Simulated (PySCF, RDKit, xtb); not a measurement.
**Solving CH3AlF2, step by step**

Task: start from the formula CH3AlF2, draw up candidate structures, narrow them down in stages, and characterise the one that lies lowest at 298.15 K.

The funnel: GFN2-xTB relaxations, single points with a density functional, relaxations at PBE0-D3(BJ)/def2-SVP, harmonic vibrations (at GFN2-xTB), and a last energy at a higher level. All values are calculated.

1 further run of the same task is left out (set aside as unsound or not needed).

## (1) Drawing up candidates

A program enumerates the bonding patterns with one Lewis structure each (two rings at most, one unusual centre or charged pair), with their diastereomers. O–O, O–halogen and N–halogen bonds and N–N–N chains are not drawn. That gives 3 candidates.

```
label             SMILES     spin
 c486  [CH3][Al]([F])[F]  singlet
 c534     F[CH](F)[AlH2]  singlet
 c751     F[CH2][AlH][F]  singlet
```

Candidates are built by distance geometry, with a force field where one applies, in up to four conformers (letters a to d). 16 starts with atoms placed at random are added, to find patterns that the rules miss.

## (2) Cheap relaxation of all starts

All 19 starts are relaxed the same way. One of them, c060 (atoms placed at random), in full:

start.xyz

```xyz
7
c060
C     -0.909280     1.542540     0.566410
Al    -0.836350     0.433530    -0.948770
F      1.400100    -0.048000    -0.663750
F      0.191420     0.480930     1.027800
H     -0.487060    -0.904130     0.143570
H      1.867960     0.646300    -0.055170
H      0.341690    -0.078790    -1.768050
```

Run with:

```sh
xtb start.xyz --gfn 2 --opt
```

Standard output, cut to the lines that bear on the results:

```text
* xtb version 6.7.1
[...]
          :  # basis functions                  25          :
[...]
          :  # electrons                        24          :
[...]
          :  Hamiltonian                  GFN2-xTB          :
[...]
          :  net charge                          0          :
          :  unpaired electrons                  0          :
[...]
   *** convergence criteria satisfied after 31 iterations ***
[...]
   *** GEOMETRY OPTIMIZATION CONVERGED AFTER 106 ITERATIONS ***
[...]
   *** convergence criteria satisfied after 3 iterations ***
[...]
         ::                     SUMMARY                     ::
         :::::::::::::::::::::::::::::::::::::::::::::::::::::
         :: total energy             -14.273513006150 Eh    ::
         :: gradient norm              0.000784819868 Eh/a0 ::
         :: HOMO-LUMO gap              4.289354865428 eV    ::
         ::.................................................::
         :: SCC energy               -14.341607927300 Eh    ::
         :: -> isotropic ES            0.047775108295 Eh    ::
         :: -> anisotropic ES          0.002236730005 Eh    ::
         :: -> anisotropic XC         -0.006672520020 Eh    ::
         :: -> dispersion             -0.002340817055 Eh    ::
         :: repulsion energy           0.068094921150 Eh    ::
         :: add. restraining           0.000000000000 Eh    ::
         :: total charge              -0.000000000000 e     ::
         :::::::::::::::::::::::::::::::::::::::::::::::::::::
[...]
        12        2.0000           -0.4111638             -11.1883 (HOMO)
        13                         -0.2535330              -6.8990 (LUMO)
[...]
          | TOTAL ENERGY              -14.273513006150 Eh   |
          | GRADIENT NORM               0.000784819868 Eh/α |
          | HOMO-LUMO GAP               4.289354865428 eV   |
           -------------------------------------------------
[...]
```

## (3) The minima found

19 of the 19 relaxations converged; the search merged 10 into others by its test of bonds and energy. 9 distinct structures remain:

```
label             start              SMILES after     spin  energy (kcal/mol)           note
 c427  random and drawn         [CH3][Al]([F])[F]  singlet                0.0               
 c737  random and drawn      [F][AlH]1[CH2][F]1 ‡  singlet               54.3               
 c060            random            F[CH2][AlH][F]  singlet               57.2               
 c086            random            F[CH2][AlH][F]  singlet               59.7               
c534a             drawn      [F][CH]1[F][AlH2]1 ‡  singlet              110.1  bonds changed
 c401            random   [F][CH][Al][F].[H][H] ‡  singlet              123.5  loosely bound
 c843            random  [CH][AlH]1([F])[H][F]1 ‡  singlet              154.1               
 c801            random        [F][CH2][Al][FH] ‡  singlet              161.1               
 c444            random     [CH2]1[F][Al]1.[FH] ‡  singlet              164.9     fell apart
```

‡ marks the bonded skeleton alone, with all bonds drawn single: no Lewis structure was assigned that passes a check against the bond lengths.

## (4) Single points on the low minima

A choice of the minima (the low ones first, few conformers of a pattern, up to a cap) and the lowest that fell apart get a single point at r2SCAN-D4/def2-SVP on the tight-binding geometry, and one at HF/STO-3G for comparison. Some singlets are also tried as triplets at the same geometry (label ending in t). The first, c427:

input.py

```python
from pyscf import gto, dft

mol = gto.M(
    atom='''
C      0.711021     0.123315     0.325660
Al    -0.871560     0.176000    -0.850344
F     -1.627876     1.574808    -1.289636
F     -1.566549    -1.174281    -1.495142
H      0.617660    -0.665213     1.072150
H      0.844021     1.075615     0.836718
H      1.619593    -0.081274    -0.240516
''',
    charge=0,
    spin=0,
    max_memory=3720,
    basis='def2-svp',
    verbose=3,
)

calc0 = dft.RKS(mol)
calc0.xc = 'r2scan'
calc0 = calc0.density_fit(auxbasis='def2-universal-jkfit')
calc0.max_cycle = 100
calc0.grids.level = 3
calc0.conv_tol = 1e-09
calc0.disp = 'd4'
calc0.kernel()
if not calc0.converged:
    calc0 = calc0.newton().run(calc0.mo_coeff, calc0.mo_occ)

etot = calc0.e_tot
print('E = %.10f Eh' % etot)
```

Run with:

```sh
OMP_NUM_THREADS=2 python input.py
```

Standard output:

```text
converged SCF energy = -481.785482316377
E = -481.7854823164 Eh
```

It took 6.3 s on 2 threads of Intel Xeon at 2.70GHz, shared host; peak memory 0.35 GiB.

Relative energies in kcal/mol, each column from its lowest structure that stays in one piece:

```
label                 SMILES     spin  GFN2-xTB  HF/STO-3G  r2SCAN-D4/def2-SVP
 c427      [CH3][Al]([F])[F]  singlet       0.0        0.0                 0.0
 c737   [F][AlH]1[CH2][F]1 ‡  singlet      54.3       48.2                71.5
 c086         F[CH2][AlH][F]  singlet      59.7       49.6                77.3
 c060         F[CH2][AlH][F]  singlet      57.2       58.7                79.0
 c444  [CH2]1[F][Al]1.[FH] ‡  singlet     164.9      138.5               145.5
c427t      [CH3][Al]([F])[F]  triplet         –          –               154.3
c086t         F[CH2][AlH][F]  triplet         –          –               190.9
c737t   [F][AlH]1[CH2][F]1 ‡  triplet         –          –               201.0
```

‡ marks the bonded skeleton alone, with all bonds drawn single: no Lewis structure was assigned that passes a check against the bond lengths.

## (5) Starts that the search flagged

The search flagged some starts as rearranged, broken or without a Lewis structure after GFN2-xTB; these are relaxed at r2SCAN-D4/def2-SVP instead (label ending in r). The first, c534ar:

job.py

```python
from pyscf import gto, dft
from pyscf.geomopt.geometric_solver import kernel as optimise

mol = gto.M(
    atom=[
    ('C', (-2.632653, 0.020190, -0.630363)),
    ('Al', (-1.403362, -1.114638, 0.296323)),
    ('F', (-3.933059, -0.398655, -0.549353)),
    ('F', (-2.569072, 1.327712, -0.096125)),
    ('H', (-2.347564, 0.129194, -1.726459)),
    ('H', (0.144699, -0.849178, 0.326312)),
    ('H', (-1.964329, -2.468883, 1.058197)),
],
    basis='def2-svp',
    verbose=3,
    max_memory=3720,
)

ks = dft.RKS(mol)
ks.xc = 'r2scan'
ks = ks.density_fit(auxbasis='def2-universal-jkfit')
ks.disp = 'd4'
ks.conv_tol = 1e-09
ks.grids.level = 3
ks.max_cycle = 100
converged, mol_eq = optimise(ks, maxsteps=120, convergence_set='GAU')
print('converged:', converged)
print(mol_eq.tostring())

ks.reset(mol_eq)
mol = mol_eq
ks.kernel()
if not ks.converged:
    ks = ks.newton().run(ks.mo_coeff, ks.mo_occ)
e_final = ks.e_tot
print(f'total energy: {e_final:.8f} hartree')
```

Run with:

```sh
OMP_NUM_THREADS=2 python job.py
```

Standard output:

```text
#|     Arguments passed to driver run_optimizer():      |#
convergence_set           GAU
maxiter                   120
----------------------------------------------------------
Custom engine selected.
Bonds will be generated from interatomic distances less than 1.20 times sum of covalent radii
21 internal coordinates being used (instead of 21 Cartesians)
Internal coordinate system (atoms numbered from 1):
Distance 1-2
Distance 1-3
Distance 1-4
Distance 1-5
Distance 2-6
Distance 2-7
Angle 2-1-3
Angle 2-1-4
Angle 2-1-5
Angle 3-1-4
Angle 3-1-5
Angle 4-1-5
Angle 1-2-7
Angle 6-2-7
Out-of-Plane 2-1-6-7
Dihedral 3-1-2-6
Dihedral 3-1-2-7
Dihedral 4-1-2-6
Dihedral 4-1-2-7
Dihedral 5-1-2-6
Dihedral 5-1-2-7
Translation-X 1-7
Translation-Y 1-7
Translation-Z 1-7
Rotation-A 1-7
Rotation-B 1-7
Rotation-C 1-7
> ===== Optimization Info: ====
> Job type: Energy minimization
> Maximum number of optimization cycles: 120
> Initial / maximum trust radius (Angstrom): 0.100 / 0.300
> Convergence Criteria:
> Will converge when all 5 criteria are reached:
>  |Delta-E| < 1.00e-06
>  RMS-Grad  < 3.00e-04
>  Max-Grad  < 4.50e-04
>  RMS-Disp  < 1.20e-03
>  Max-Disp  < 1.80e-03
> === End Optimization Info ===

Geometry optimization cycle 1
Cartesian coordinates (Angstrom)
 Atom        New coordinates             dX        dY        dZ
   C  -2.632653   0.020190  -0.630363    0.000000 -0.000000  0.000000
  Al  -1.403362  -1.114638   0.296323    0.000000  0.000000  0.000000
   F  -3.933059  -0.398655  -0.549353    0.000000  0.000000  0.000000
   F  -2.569072   1.327712  -0.096125    0.000000  0.000000  0.000000
   H  -2.347564   0.129194  -1.726459    0.000000  0.000000  0.000000
   H   0.144699  -0.849178   0.326312    0.000000  0.000000  0.000000
   H  -1.964329  -2.468883   1.058197    0.000000  0.000000  0.000000

WARN: Mole.unit (angstrom) is changed to Bohr

converged SCF energy = -481.575008555905
--------------- DFRKS_Scanner gradients ---------------
         x                y                z
0 C     0.0066127107    -0.0293308482     0.0222532540
1 Al    -0.0095580667     0.0344391393    -0.0279313019
2 F    -0.0022163477    -0.0021774353     0.0025449870
3 F     0.0009907182     0.0149415377     0.0050733070
4 H     0.0102865281    -0.0010134733    -0.0112134308
5 H    -0.0032617747    -0.0041831182     0.0024869801
6 H    -0.0035080186    -0.0124001325     0.0072287078
----------------------------------------------
cycle 1: E = -481.575008556  dE = -481.575  norm(grad) = 0.0648701
Step    0 : Gradient = 2.452e-02/4.536e-02 (rms/max) Energy = -481.5750085559
Hessian Eigenvalues: 2.30000e-02 2.70482e-02 5.00000e-02 ... 2.98255e-01 4.33950e-01 5.12477e-01

Geometry optimization cycle 2
Cartesian coordinates (Angstrom)
 Atom        New coordinates             dX        dY        dZ
   C  -2.620290   0.021333  -0.655532    0.012363  0.001143 -0.025169
  Al  -1.402447  -1.196162   0.353077    0.000915 -0.081524  0.056754
   F  -3.933634  -0.349954  -0.607016   -0.000575  0.048701 -0.057663
   F  -2.538743   1.299803  -0.104068    0.030329 -0.027909 -0.007943
   H  -2.370725   0.155534  -1.732930   -0.023161  0.026340 -0.006471
   H   0.133645  -0.808153   0.299175   -0.011054  0.041025 -0.027137
   H  -1.924675  -2.497082   1.093043    0.039654 -0.028199  0.034846
converged SCF energy = -481.580519872322
--------------- DFRKS_Scanner gradients ---------------
         x                y                z
0 C    -0.0007161504    -0.0091346992     0.0064143706
1 Al    -0.0039892134     0.0019046381    -0.0024061772
2 F     0.0045847295     0.0025284134    -0.0011360328
3 F    -0.0016561023     0.0052608377    -0.0009214238
4 H     0.0000966038     0.0007229885    -0.0009976842
5 H    -0.0003733330    -0.0001355218    -0.0004498538
6 H     0.0012046732    -0.0007357171    -0.0001088320
----------------------------------------------
cycle 2: E = -481.580519872  dE = -0.00551132  norm(grad) = 0.0146388
Step    1 : Displace = 5.961e-02/9.858e-02 (rms/max) Trust = 1.000e-01 (=) Grad = 5.533e-03/1.118e-02 (rms/max) E (change) = -481.5805198723 (-5.511e-03) Quality = 1.046
Hessian Eigenvalues: 2.29954e-02 2.71043e-02 4.97166e-02 ... 2.97971e-01 4.25163e-01 5.20153e-01

[... 10 lines left out ...]
converged SCF energy = -481.581003322857
[... 24 lines left out ...]
converged SCF energy = -481.581237057783
[... 24 lines left out ...]
converged SCF energy = -481.581360317373
[... 24 lines left out ...]
converged SCF energy = -481.581458597169
[... 24 lines left out ...]
converged SCF energy = -481.581548546738
[... 24 lines left out ...]
converged SCF energy = -481.581852608342
[... 24 lines left out ...]
converged SCF energy = -481.578882042066
[... 25 lines left out ...]
converged SCF energy = -481.582296731285
[... 24 lines left out ...]
converged SCF energy = -481.582899609111
[... 24 lines left out ...]
converged SCF energy = -481.582074395449
[... 24 lines left out ...]
converged SCF energy = -481.585863758704
[... 24 lines left out ...]
converged SCF energy = -481.58408016292
[... 24 lines left out ...]
converged SCF energy = -481.586841393186
[... 24 lines left out ...]
converged SCF energy = -481.587617730131
[... 24 lines left out ...]
converged SCF energy = -481.587938972431
[... 24 lines left out ...]
converged SCF energy = -481.588174886976
[... 24 lines left out ...]
converged SCF energy = -481.588285629254
[... 24 lines left out ...]
converged SCF energy = -481.588343832576
[... 24 lines left out ...]
converged SCF energy = -481.588330149927
[... 24 lines left out ...]
converged SCF energy = -481.588290279289
[... 25 lines left out ...]
converged SCF energy = -481.588320846215
[... 24 lines left out ...]
converged SCF energy = -481.588327807028
[... 24 lines left out ...]
converged SCF energy = -481.588337943784
[... 24 lines left out ...]
converged SCF energy = -481.5883469625
[... 24 lines left out ...]
converged SCF energy = -481.588356323665
[... 24 lines left out ...]
converged SCF energy = -481.588365511375
[... 24 lines left out ...]
converged SCF energy = -481.588373008373
[... 14 lines left out ...]
Geometry optimization cycle 30
Cartesian coordinates (Angstrom)
 Atom        New coordinates             dX        dY        dZ
   C  -1.539643  -1.040834  -1.687021    0.011851 -0.008854 -0.000395
  Al  -0.749379  -1.606790   0.045387    0.009190 -0.008750  0.000029
   F  -2.820664  -1.213852  -1.971661    0.012404 -0.011428 -0.003419
   F  -1.522271   0.056155  -0.479260    0.007830 -0.008430 -0.006076
   H  -1.070584  -0.440137  -2.485164    0.013783 -0.012908 -0.002253
   H   0.820045  -1.471786   0.192502    0.008328 -0.003896  0.004664
   H  -1.715023  -2.382408   1.027719    0.007699 -0.005796  0.000843
converged SCF energy = -481.58837856211
--------------- DFRKS_Scanner gradients ---------------
         x                y                z
0 C    -0.0000771955    -0.0002644954    -0.0002957601
1 Al    -0.0001397984     0.0004644506     0.0001473726
2 F    -0.0000825539     0.0001444729     0.0000603116
3 F    -0.0000699698     0.0001110570     0.0001125419
4 H    -0.0001198481     0.0002423333     0.0000941660
5 H    -0.0000352640    -0.0001701197    -0.0000860589
6 H    -0.0000168050    -0.0000528623    -0.0000289724
----------------------------------------------
cycle 30: E = -481.588378562  dE = -5.55374e-06  norm(grad) = 0.00077785
Step   29 : Displace = 1.733e-03/2.419e-03 (rms/max) Trust = 1.650e-03 (=) Grad = 2.940e-04/5.069e-04 (rms/max) E (change) = -481.5883785621 (-5.554e-06) Quality = 0.209
Hessian Eigenvalues: 4.34716e-04 8.90258e-03 1.33764e-02 ... 3.01608e-01 5.45066e-01 6.39610e-01

Geometry optimization cycle 31
Cartesian coordinates (Angstrom)
 Atom        New coordinates             dX        dY        dZ
   C  -1.532507  -1.046572  -1.687230    0.007137 -0.005738 -0.000210
  Al  -0.743700  -1.611987   0.045591    0.005678 -0.005197  0.000204
   F  -2.813219  -1.221154  -1.973269    0.007445 -0.007303 -0.001608
   F  -1.517220   0.051061  -0.482355    0.005052 -0.005094 -0.003095
   H  -1.062653  -0.447922  -2.486407    0.007931 -0.007784 -0.001243
   H   0.825209  -1.474115   0.195343    0.005164 -0.002329  0.002841
   H  -1.710525  -2.385883   1.028070    0.004498 -0.003475  0.000352
converged SCF energy = -481.588380607938
--------------- DFRKS_Scanner gradients ---------------
         x                y                z
0 C    -0.0000661801    -0.0001869919    -0.0002220949
1 Al    -0.0001358054     0.0003886999     0.0001050788
2 F    -0.0000889341     0.0001312659     0.0000496645
3 F    -0.0000747299     0.0001143643     0.0001028480
4 H    -0.0001184914     0.0002112066     0.0000722073
5 H    -0.0000391045    -0.0001402781    -0.0000805011
6 H    -0.0000249535    -0.0000329212    -0.0000290191
----------------------------------------------
cycle 31: E = -481.588380608  dE = -2.04583e-06  norm(grad) = 0.000648221
Step   30 : Displace = 8.552e-04/1.306e-03 (rms/max) Trust = 8.251e-04 (-) Grad = 2.450e-04/4.249e-04 (rms/max) E (change) = -481.5883806079 (-2.046e-06) Quality = 0.136
Hessian Eigenvalues: 2.71595e-04 9.80912e-03 1.46614e-02 ... 3.01506e-01 5.45103e-01 6.39842e-01

Geometry optimization cycle 32
Cartesian coordinates (Angstrom)
 Atom        New coordinates             dX        dY        dZ
   C  -1.528704  -1.049831  -1.687248    0.003803 -0.003259 -0.000018
  Al  -0.740563  -1.614744   0.045830    0.003137 -0.002757  0.000239
   F  -2.809266  -1.225301  -1.973806    0.003953 -0.004147 -0.000537
   F  -1.514364   0.048297  -0.483700    0.002856 -0.002765 -0.001345
   H  -1.058634  -0.452099  -2.486964    0.004020 -0.004178 -0.000557
   H   0.828073  -1.475322   0.196897    0.002863 -0.001208  0.001553
   H  -1.708177  -2.387741   1.028210    0.002348 -0.001858  0.000140
converged SCF energy = -481.588381362625
--------------- DFRKS_Scanner gradients ---------------
         x                y                z
0 C    -0.0000627879    -0.0001591988    -0.0001905785
1 Al    -0.0001292185     0.0003393812     0.0000825059
2 F    -0.0000902534     0.0001215242     0.0000439627
3 F    -0.0000727665     0.0001301398     0.0001113335
4 H    -0.0001197641     0.0001960262     0.0000621081
5 H    -0.0000413618    -0.0001194504    -0.0000799178
6 H    -0.0000353548    -0.0000180062    -0.0000336487
----------------------------------------------
cycle 32: E = -481.588381363  dE = -7.54687e-07  norm(grad) = 0.000587761
Step   31 : Displace = 4.391e-04/6.413e-04 (rms/max) Trust = 4.125e-04 (-) Grad = 2.222e-04/3.724e-04 (rms/max) E (change) = -481.5883813626 (-7.547e-07) Quality = 0.097
Hessian Eigenvalues: 2.71595e-04 9.80912e-03 1.46614e-02 ... 3.01506e-01 5.45103e-01 6.39842e-01
Converged! =D

converged: True
C          -1.52870377       -1.04983105       -1.68724785
Al         -0.74056345       -1.61474424        0.04583030
F          -2.80926637       -1.22530126       -1.97380629
F          -1.51436417        0.04829651       -0.48369985
H          -1.05863356       -0.45209919       -2.48696385
H           0.82807261       -1.47532243        0.19689651
H          -1.70817744       -2.38774108        1.02821014
converged SCF energy = -481.588381362638
total energy: -481.58838136 hartree
```

It took 3.4 min on 2 threads of Intel Xeon at 2.70GHz, shared host; peak memory 0.75 GiB.

Energies at r2SCAN-D4/def2-SVP after that relaxation, from the lowest structure of the screen (which was not relaxed at this level):

```csv
label,SMILES,spin,energy (kcal/mol)
c534ar,[F][CH]1[F][AlH2]1 ‡,singlet,123.7
```

‡ marks the bonded skeleton alone, with all bonds drawn single: no Lewis structure was assigned that passes a check against the bond lengths.

[end of part 1 of 4]
